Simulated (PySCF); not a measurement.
# CH4BFO (SMILES OCBF) at 6 levels

We compute a comparison of 6 runs (HF/STO-3G, HF/3-21G, HF/6-31G*, B3LYP/6-31G*, PBE0/def2-SVP) of CH4BFO. Input form: a Python script.

The calculation is run with PySCF 2.14.0.

## (1) The structure to begin with

The species is CH4BFO (8 atoms), meant as a singlet with charge 0. SMILES: `OCBF`. The shape is that of a PBE0-D4/def2-TZVP optimisation. This is one conformer, not always the lowest.

Bond lengths: O1–C2 1.408 Å, C2–B3 1.560 Å, B3–F4 1.317 Å, O1–H5 0.959 Å, C2–H6 1.105 Å, C2–H7 1.105 Å, B3–H8 1.201 Å. Angles: O1–C2–B3 113.4°, C2–B3–F4 121.5°, O1–C2–H6 112.5°, O1–C2–H7 112.5°, B3–C2–H6 106.7°, B3–C2–H7 106.6°, C2–O1–H5 108.9°, C2–B3–H8 120.7°, F4–B3–H8 117.8°, H6–C2–H7 104.5°.

## (2) Energy and gradient at HF/STO-3G (run 1)

The input, input.xyz:

```xyz
8

O     -1.240500     0.762600    -0.169300
C      0.117900     0.425000    -0.013600
B      0.368600    -1.112000     0.076000
F     -0.622900    -1.976700     0.007200
H     -1.319100     1.717500    -0.217300
H      0.563100     0.872000     0.893700
H      0.744200     0.799800    -0.843400
H      1.481000    -1.545400     0.210800
```

The input, calc.py:

```python
import pyscf.grad
from pyscf import gto, scf

mol = gto.M(
    atom='input.xyz',
    basis='sto-3g',
    max_memory=1860,
    verbose=4,
    spin=0,
)

hf = scf.RHF(mol)
hf.conv_tol = 1e-10
hf.kernel()
if not hf.converged:
    hf = hf.newton().run(hf.mo_coeff, hf.mo_occ)

e_final = hf.e_tot
print('E = %.10f Eh' % e_final)
grad = hf.Gradients().kernel()
hf.analyze()
```

On the command line:

```
$ OMP_NUM_THREADS=1 python calc.py
```

The program printed:

```text
PySCF version 2.14.0

[... 77 lines left out ...]
Nuclear Repulsion Energy =             111.226616727369603
[... 2 lines left out ...]
Two-electron Coulomb Energy =          230.445618551709970
[... 4 lines left out ...]
MO #2   energy= -20.2501994268145  occ= 2
[... 2 lines left out ...]
MO #5   energy= -1.51301414461833  occ= 2
[... 2 lines left out ...]
MO #8   energy= -0.650558836685207 occ= 2
[... 2 lines left out ...]
MO #11  energy= -0.555119010659035 occ= 2
[... 2 lines left out ...]
MO #14  energy= -0.424653406708005 occ= 2
[... 2 lines left out ...]
MO #17  energy= 0.285510682057241  occ= 0
[... 2 lines left out ...]
MO #20  energy= 0.701104575466216  occ= 0
MO #21  energy= 0.702212569429752  occ= 0
MO #22  energy= 0.723521971797423  occ= 0
MO #23  energy= 0.798804205086416  occ= 0
MO #24  energy= 0.861605284466046  occ= 0
 ** Mulliken pop on meta-lowdin orthogonal AOs  **
 ** Mulliken pop  **
pop of  0 O 1s            1.99990
pop of  0 O 2s            1.68339
pop of  0 O 2px           1.31810
pop of  0 O 2py           1.26084
pop of  0 O 2pz           1.95911
pop of  1 C 1s            1.99980
pop of  1 C 2s            1.03323
pop of  1 C 2px           0.86258
pop of  1 C 2py           1.13495
pop of  1 C 2pz           1.01887
pop of  2 B 1s            1.99958
pop of  2 B 2s            0.90099
pop of  2 B 2px           0.78788
pop of  2 B 2py           0.79345
pop of  2 B 2pz           0.29094
pop of  3 F 1s            1.99994
pop of  3 F 2s            1.82189
pop of  3 F 2px           1.71314
pop of  3 F 2py           1.76747
pop of  3 F 2pz           1.76185
pop of  4 H 1s            0.86788
pop of  5 H 1s            0.97483
pop of  6 H 1s            0.97483
pop of  7 H 1s            1.07458
 ** Mulliken atomic charges  **
charge of    0O =     -0.22133
charge of    1C =     -0.04941
charge of    2B =      0.22716
charge of    3F =     -0.06429
charge of    4H =      0.13212
charge of    5H =      0.02517
charge of    6H =      0.02517
charge of    7H =     -0.07458
Dipole moment(X, Y, Z, Debye):  1.21016,  1.35689,  0.06972
```

It took 1.4 s on 1 thread of Intel Xeon at 2.70GHz, shared host; peak memory 0.12 GiB.

## (3) Energy and forces at HF/3-21G (run 2)

The input, calc.py:

```python
# OCBF
from pyscf import gto, scf

system = gto.Mole()
system.atom = '''
O   -1.240500   0.762600  -0.169300
C    0.117900   0.425000  -0.013600
B    0.368600  -1.112000   0.076000
F   -0.622900  -1.976700   0.007200
H   -1.319100   1.717500  -0.217300
H    0.563100   0.872000   0.893700
H    0.744200   0.799800  -0.843400
H    1.481000  -1.545400   0.210800
'''
system.max_memory = 1860
system.spin = 0
system.basis = '3-21g'
system.verbose = 4
system.charge = 0
system.build()

mf = scf.RHF(system)
mf.conv_tol = 1e-10
mf.kernel()
if not mf.converged:
    mf = mf.newton().run(mf.mo_coeff, mf.mo_occ)

e_tot = mf.e_tot
print('E = %.10f Eh' % e_tot)
grad = mf.nuc_grad_method().kernel()
dip = mf.dip_moment()
pop, q = mf.mulliken_pop()
```

On the command line:

```
$ OMP_NUM_THREADS=1 python calc.py
```

The program printed:

```text
PySCF version 2.14.0

[... 62 lines left out ...]
converged SCF energy = -237.910522134692
[... 12 lines left out ...]
Dipole moment(X, Y, Z, Debye):  2.17501,  2.39740,  0.12789
[... 14 lines left out ...]
pop of  1 C 2py           0.60386
pop of  1 C 2pz           0.53363
pop of  1 C 3px           0.24486
pop of  1 C 3py           0.63475
pop of  1 C 3pz           0.55834
pop of  2 B 1s            1.98711
pop of  2 B 2s            0.43224
pop of  2 B 3s            0.35322
pop of  2 B 2px           0.49453
pop of  2 B 2py           0.53488
pop of  2 B 2pz           0.09923
pop of  2 B 3px           0.13535
pop of  2 B 3py           0.02368
pop of  2 B 3pz           0.10927
pop of  3 F 1s            1.98498
pop of  3 F 2s            0.44591
pop of  3 F 3s            1.52689
pop of  3 F 2px           0.81439
pop of  3 F 2py           0.83192
pop of  3 F 2pz           0.82346
pop of  3 F 3px           0.95198
pop of  3 F 3py           0.96794
pop of  3 F 3pz           1.01209
pop of  4 H 1s            0.43528
pop of  4 H 2s            0.18477
pop of  5 H 1s            0.46867
pop of  5 H 2s            0.34631
pop of  6 H 1s            0.46865
pop of  6 H 2s            0.34638
pop of  7 H 1s            0.46264
pop of  7 H 2s            0.63244
 ** Mulliken atomic charges  **
charge of    0O =     -0.67723
charge of    1C =     -0.44855
charge of    2B =      0.83049
charge of    3F =     -0.35956
charge of    4H =      0.37995
charge of    5H =      0.18501
charge of    6H =      0.18497
charge of    7H =     -0.09508
```

Wall time 1.4 s (1 thread of Intel Xeon at 2.70GHz, shared host); peak memory 0.12 GiB.

## (4) Energy and forces at HF/6-31G(d) (spherical functions) (run 3)

The input, mol.xyz:

```xyz
8
CH4BFO
O     -1.240500     0.762600    -0.169300
C      0.117900     0.425000    -0.013600
B      0.368600    -1.112000     0.076000
F     -0.622900    -1.976700     0.007200
H     -1.319100     1.717500    -0.217300
H      0.563100     0.872000     0.893700
H      0.744200     0.799800    -0.843400
H      1.481000    -1.545400     0.210800
```

The input, run.py:

```python
# OCBF
from pyscf import gto

mol = gto.M(
    atom='mol.xyz',
    spin=0,
    basis='6-31g*',
    max_memory=1860,
    verbose=4,
    charge=0,
)

calc0 = mol.RHF()
calc0.conv_tol = 1e-10
calc0.kernel()
if not calc0.converged:
    calc0 = calc0.newton().run(calc0.mo_coeff, calc0.mo_occ)

etot = calc0.e_tot
print('E = %.10f Eh' % etot)
grad = calc0.nuc_grad_method().kernel()
calc0.analyze()
```

On the command line:

```
$ OMP_NUM_THREADS=1 python run.py
```

The program printed:

```text
PySCF version 2.14.0

[... 64 lines left out ...]
converged SCF energy = -239.21035490511
[... 21 lines left out ...]
MO #1   energy= -26.2935785063465  occ= 2
[... 6 lines left out ...]
MO #8   energy= -0.768307803638602 occ= 2
[... 6 lines left out ...]
MO #15  energy= -0.459111436719191 occ= 2
[... 6 lines left out ...]
MO #22  energy= 0.351011735741064  occ= 0
[... 6 lines left out ...]
MO #29  energy= 0.85053939744825   occ= 0
[... 6 lines left out ...]
MO #36  energy= 1.25281959850169   occ= 0
[... 6 lines left out ...]
MO #43  energy= 1.6491280820766    occ= 0
[... 6 lines left out ...]
MO #50  energy= 2.04625279002409   occ= 0
[... 6 lines left out ...]
MO #57  energy= 2.58412790366481   occ= 0
[... 6 lines left out ...]
MO #64  energy= 3.5603738884779    occ= 0
[... 36 lines left out ...]
pop of  2 B 3px           0.01867
pop of  2 B 3py           0.02373
pop of  2 B 3pz           0.00143
pop of  2 B 3dxy          0.00386
pop of  2 B 3dyz          0.00131
pop of  2 B 3dz^2         0.00147
pop of  2 B 3dxz          0.00154
pop of  2 B 3dx2-y2       0.00550
pop of  3 F 1s            1.99999
pop of  3 F 2s            1.76305
pop of  3 F 3s            0.00132
pop of  3 F 2px           1.83132
pop of  3 F 2py           1.86046
pop of  3 F 2pz           1.84483
pop of  3 F 3px           0.00169
pop of  3 F 3py           0.00216
pop of  3 F 3pz           0.00025
pop of  3 F 3dxy          0.00585
pop of  3 F 3dyz          0.00096
pop of  3 F 3dz^2         0.00180
pop of  3 F 3dxz          0.00133
pop of  3 F 3dx2-y2       0.00165
pop of  4 H 1s            0.66017
pop of  4 H 2s            0.01612
pop of  5 H 1s            0.90820
pop of  5 H 2s            0.00688
pop of  6 H 1s            0.90820
pop of  6 H 2s            0.00688
pop of  7 H 1s            1.02661
pop of  7 H 2s            0.00381
 ** Mulliken atomic charges  **
charge of    0O =     -0.54646
charge of    1C =     -0.05606
charge of    2B =      0.45605
charge of    3F =     -0.31665
charge of    4H =      0.32371
charge of    5H =      0.08492
charge of    6H =      0.08492
charge of    7H =     -0.03043
Dipole moment(X, Y, Z, Debye):  1.86908,  2.19350,  0.10439
```

It took 3.9 s on 1 thread of Intel Xeon at 2.70GHz, shared host; peak memory 0.14 GiB.

Runs 4 to 5 aren't shown in full; the table further down has their settings and results.

## (5) Energy and gradient at PBE0/def2-SVP (run 6)

The input, calc.py:

```python
# OCBF
import pyscf.grad
from pyscf import gto, dft

molecule = gto.Mole()
molecule.atom = [
    ('O', (-1.240500, 0.762600, -0.169300)),
    ('C', (0.117900, 0.425000, -0.013600)),
    ('B', (0.368600, -1.112000, 0.076000)),
    ('F', (-0.622900, -1.976700, 0.007200)),
    ('H', (-1.319100, 1.717500, -0.217300)),
    ('H', (0.563100, 0.872000, 0.893700)),
    ('H', (0.744200, 0.799800, -0.843400)),
    ('H', (1.481000, -1.545400, 0.210800)),
]
molecule.verbose = 4
molecule.basis = 'def2-svp'
molecule.max_memory = 1860
molecule.spin = 0
molecule.build()

mf = dft.RKS(molecule)
mf.xc = 'pbe0'
mf.grids.level = 5
mf.conv_tol = 1e-10
mf.kernel()
if not mf.converged:
    mf = mf.newton().run(mf.mo_coeff, mf.mo_occ)

etot = mf.e_tot
print('E = %.10f Eh' % etot)
grad = mf.Gradients().kernel()
mf.analyze()
```

On the command line:

```
$ OMP_NUM_THREADS=1 python calc.py
```

The program printed:

```text
PySCF version 2.14.0

[... 91 lines left out ...]
Nuclear Repulsion Energy =             111.226616727369603
[... 9 lines left out ...]
MO #4   energy= -6.84059347282631  occ= 2
[... 7 lines left out ...]
MO #12  energy= -0.453801478236971 occ= 2
[... 7 lines left out ...]
MO #20  energy= 0.131421173292276  occ= 0
[... 7 lines left out ...]
MO #28  energy= 0.494477991033567  occ= 0
[... 7 lines left out ...]
MO #36  energy= 0.845523030457331  occ= 0
[... 7 lines left out ...]
MO #44  energy= 1.31258736606699   occ= 0
[... 7 lines left out ...]
MO #52  energy= 1.64722575074801   occ= 0
[... 7 lines left out ...]
MO #60  energy= 2.17594540180518   occ= 0
[... 7 lines left out ...]
MO #68  energy= 3.08351531448869   occ= 0
[... 7 lines left out ...]
MO #76  energy= 3.84646140444052   occ= 0
[... 48 lines left out ...]
pop of  3 F 2py           1.85149
pop of  3 F 2pz           1.79862
pop of  3 F 3px           0.00159
pop of  3 F 3py           0.00190
pop of  3 F 3pz           0.00019
pop of  3 F 3dxy          0.00318
pop of  3 F 3dyz          0.00044
pop of  3 F 3dz^2         0.00100
pop of  3 F 3dxz          0.00060
pop of  3 F 3dx2-y2       0.00089
pop of  4 H 1s            0.66533
pop of  4 H 2s            0.01358
pop of  4 H 2px           0.00115
pop of  4 H 2py           0.00162
pop of  4 H 2pz           0.00208
pop of  5 H 1s            0.88761
pop of  5 H 2s            0.00772
pop of  5 H 2px           0.00031
pop of  5 H 2py           0.00043
pop of  5 H 2pz           0.00084
pop of  6 H 1s            0.88759
pop of  6 H 2s            0.00772
pop of  6 H 2px           0.00045
pop of  6 H 2py           0.00037
pop of  6 H 2pz           0.00076
pop of  7 H 1s            1.01279
pop of  7 H 2s            0.00594
pop of  7 H 2px           0.00170
pop of  7 H 2py           0.00057
pop of  7 H 2pz           0.00004
 ** Mulliken atomic charges  **
charge of    0O =     -0.50604
charge of    1C =     -0.10300
charge of    2B =      0.34704
charge of    3F =     -0.23938
charge of    4H =      0.31624
charge of    5H =      0.10308
charge of    6H =      0.10310
charge of    7H =     -0.02105
Dipole moment(X, Y, Z, Debye):  1.48474,  2.18293,  0.06454
```

Wall time 20 s (1 thread of Intel Xeon at 2.70GHz, shared host); peak memory 0.76 GiB.

## (6) Overview of the runs

```
run                               level  integration grid  Cartesian functions  energy (Eh)  dipole moment (D)  HOMO energy (eV)  LUMO energy (eV)  wall time
  1                           HF/STO-3G                 –                   no  -236.017570               1.82             -9.58              7.77      1.4 s
  2                            HF/3-21G                 –                   no  -237.910522               3.24            -11.98              3.75      1.4 s
  3     HF/6-31G* (spherical functions)                 –                   no  -239.210355               2.88            -12.25              3.94      3.9 s
  4  B3LYP/6-31G* (spherical functions)                 5                   no  -240.452923               2.45             -7.40             -0.22       20 s
  5  B3LYP/6-31G* (Cartesian functions)                 5                  yes  -240.456720               2.46             -7.41             -0.22       21 s
  6                       PBE0/def2-SVP                 5                   no  -240.018429               2.64             -7.86             -0.29       20 s
```

## (7) Results

```
                       quantity          value
            run 6: total energy  -240.01843 Eh
           run 6: dipole moment         2.64 D
             run 6: HOMO energy       -7.86 eV
             run 6: LUMO energy       -0.29 eV
           run 6: HOMO–LUMO gap        7.57 eV
run 6: largest force on an atom     0.684 eV/Å
```

In words: The dipole moment (its size) runs from 1.82 D (HF/STO-3G) to 3.24 D (HF/3-21G). The HOMO–LUMO gap runs from 7.18 eV (B3LYP/6-31G*) to 17.35 eV (HF/STO-3G). The two ends differ in method and basis. Totals of different functionals can't be ranked against each other. In run 1 the basis is minimal, so the values are rough. All runs together took 66 s, the longest 21 s.
